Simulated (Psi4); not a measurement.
**SiHF3 (SMILES F[SiH](F)F): wB97M-V/cc-pVDZ (sweep point 6)**

What is the vertical electron affinity of SiHF3 at wB97M-V/cc-pVDZ (sweep point 6)? 

Program for the calculation: Psi4 1.11.

4 further runs of the same task are left out: 4 set aside as unsound or not needed.

### Step 1. The molecule

The species is SiHF3 (5 atoms), meant as a singlet with charge 0. SMILES: `F[SiH](F)F`. The shape is that of a PBE0-D4/def2-TZVP optimisation.

Bond lengths: F1–Si2 1.573 Å, Si2–F3 1.573 Å, Si2–F4 1.573 Å, Si2–H5 1.461 Å. Angles: F1–Si2–F3 108.3°, F1–Si2–F4 108.3°, F3–Si2–F4 108.3°, F1–Si2–H5 110.7°, F3–Si2–H5 110.7°, F4–Si2–H5 110.7°.

### Step 2. A single-point energy at wB97M-V/cc-pVDZ (sweep point 6)

Input file job.inp:

```
memory 1600 mb

molecule system {
  0 1
  F     -0.447100    -0.082200     1.491300
  Si     0.040700     0.001700    -0.001800
  F     -0.597100     1.281400    -0.657200
  F     -0.495900    -1.263300    -0.767200
  H      1.499400     0.062400    -0.065100
  symmetry c1
}

set basis cc-pVDZ
set puream true
set scf_type pk
set dft_radial_points 99
set dft_spherical_points 590

energy('wb97m-v')
```

Launch:

```console
psi4 -i job.inp -o job.out -n 1
```

job.out:

```text
[...]
  Running in c1 symmetry.
[...]
  Nuclear repulsion =  188.407850402666924
[...]
  Multiplicity = 1
[...]
  Nalpha       = 21
  Nbeta        = 21
[...]
    Number of basis functions: 65
[...]
   @RKS iter   1:  -589.61173407386843   -5.78772e-01   8.10026e-03 DIIS/ADIIS
[...]
   @RKS iter   7:  -589.70629887207326   -6.88681e-09   2.53242e-07 DIIS
[...]
    Orbital Energies [Eh]
    ---------------------
    Doubly Occupied:
       1A    -66.551983     2A    -24.938479     3A    -24.938479
       4A    -24.938444     5A     -5.570497     6A     -3.885958
       7A     -3.885956     8A     -3.882007     9A     -1.375324
      10A     -1.345862    11A     -1.345827    12A     -0.719482
      13A     -0.632947    14A     -0.632938    15A     -0.623754
      16A     -0.577691    17A     -0.577687    18A     -0.552135
      19A     -0.552113    20A     -0.534731    21A     -0.490740
[...]
  @RKS Final Energy:  -589.70629887207326
   => Energetics <=
    Nuclear Repulsion Energy =            188.4078504026669236
    One-Electron Energy =               -1194.3750278460465779
    Two-Electron Energy =                 455.6086090609547341
    DFT Exchange-Correlation Energy =     -39.5232757164303834
    Empirical Dispersion Energy =           0.0000000000000000
    VV10 Nonlocal Energy =                  0.1755452267820395
    Total Energy =                       -589.7062988720732619
[...]
 Multipole Moments:
 ------------------------------------------------------------------------------------
     Multipole            Electronic (a.u.)      Nuclear  (a.u.)        Total (a.u.)
 ------------------------------------------------------------------------------------
 L = 1.  Multiply by 2.5417464519 to convert [e a0] to [Debye]
 Dipole X            :         -1.7608098            2.2804039            0.5195941
 Dipole Y            :         -0.0732812            0.0949100            0.0216287
 Dipole Z            :          0.0763067           -0.0990473           -0.0227406
 Magnitude           :                                                    0.5205410
[...]
```

Run time: 27 s. Hardware: 1 thread of AMD EPYC 9R45 (Zen 5), shared host; peak memory 0.88 GiB.

### Step 3. The doublet anion at the same level

Input file calc.inp:

```
memory 1600 MB

molecule {
  -1 2
  F     -0.447100    -0.082200     1.491300
  Si     0.040700     0.001700    -0.001800
  F     -0.597100     1.281400    -0.657200
  F     -0.495900    -1.263300    -0.767200
  H      1.499400     0.062400    -0.065100
  units angstrom
  symmetry c1
}

set {
  basis                cc-pVDZ
  reference            uks
  puream               true
  scf_type             pk
  dft_radial_points    99
  dft_spherical_points 590
  maxiter              150
}

e, wfn = energy('wb97m-v', return_wfn=True)
```

Launch:

```console
psi4 -n 1 calc.inp calc.out
```

calc.out:

```text
[...]
  Running in c1 symmetry.
[...]
  Nuclear repulsion =  188.407850402666924
[...]
  Multiplicity = 2
[...]
  Nalpha       = 22
  Nbeta        = 21
[...]
    Number of basis functions: 65
[...]
   @UKS iter   1:  -589.41447565226292   -3.81513e-01   9.72987e-03 DIIS/ADIIS
[...]
   @UKS iter  10:  -589.55472277593583   -1.03972e-07   4.08539e-07 DIIS
[...]
   @S^2 Observed:                7.517146714E-01
[...]
    Orbital Energies [Eh]
    ---------------------
    Alpha Occupied:
       1A    -66.245684     2A    -24.670318     3A    -24.670256
       4A    -24.669762     5A     -5.269469     6A     -3.583965
       7A     -3.583957     8A     -3.579918     9A     -1.112089
      10A     -1.085332    11A     -1.084989    12A     -0.463158
      13A     -0.378418    14A     -0.378260    15A     -0.365695
      16A     -0.322331    17A     -0.322172    18A     -0.297800
      19A     -0.297513    20A     -0.277750    21A     -0.240552
      22A      0.163144
    Alpha Virtual:
      23A      0.357950    24A      0.357970    25A      0.418077
[...]
  @UKS Final Energy:  -589.55472277593583
   => Energetics <=
    Nuclear Repulsion Energy =            188.4078504026669236
    One-Electron Energy =               -1205.5659965639245002
    Two-Electron Energy =                 467.1182449729907376
    DFT Exchange-Correlation Energy =     -39.6924587925264447
    Empirical Dispersion Energy =           0.0000000000000000
    VV10 Nonlocal Energy =                  0.1776372048573890
    Total Energy =                       -589.5547227759358293
[...]
 Multipole Moments:
 ------------------------------------------------------------------------------------
     Multipole            Electronic (a.u.)      Nuclear  (a.u.)        Total (a.u.)
 ------------------------------------------------------------------------------------
 L = 1.  Multiply by 2.5417464519 to convert [e a0] to [Debye]
 Dipole X            :         -2.4397798            2.2804039           -0.1593759
 Dipole Y            :         -0.1021024            0.0949100           -0.0071924
 Dipole Z            :          0.0972222           -0.0990473           -0.0018252
 Magnitude           :                                                    0.1595486
[...]
```

Run time: 41 s. Hardware: 1 thread of AMD EPYC 9R45 (Zen 5), shared host; peak memory 0.88 GiB.

### Step 4. What came out

Level: wB97M-V/cc-pVDZ (sweep point 6).

```
                                         quantity          value
                      singlet SiHF3: total energy  -589.70630 Eh
                     singlet SiHF3: dipole moment         1.32 D
                       singlet SiHF3: HOMO energy      -13.35 eV
                       singlet SiHF3: LUMO energy        3.60 eV
                     singlet SiHF3: HOMO–LUMO gap       16.96 eV
                      doublet anion: total energy  -589.55472 Eh
doublet anion: HOMO energy (highest over α and β)        4.44 eV
 doublet anion: LUMO energy (lowest over α and β)        9.74 eV
                              doublet anion: ⟨S²⟩          0.752
vertical electron affinity (to the doublet anion)      -4.125 eV
```

**Reading.** The anion lies 4.12 eV (95 kcal/mol) above the neutral: the electron isn't bound at this level, and such a value depends on the basis. Without diffuse functions anions come out too high. The HOMO (doublet anion) lies at positive energy, 4.44 eV; only total energies tell whether the electron is bound.
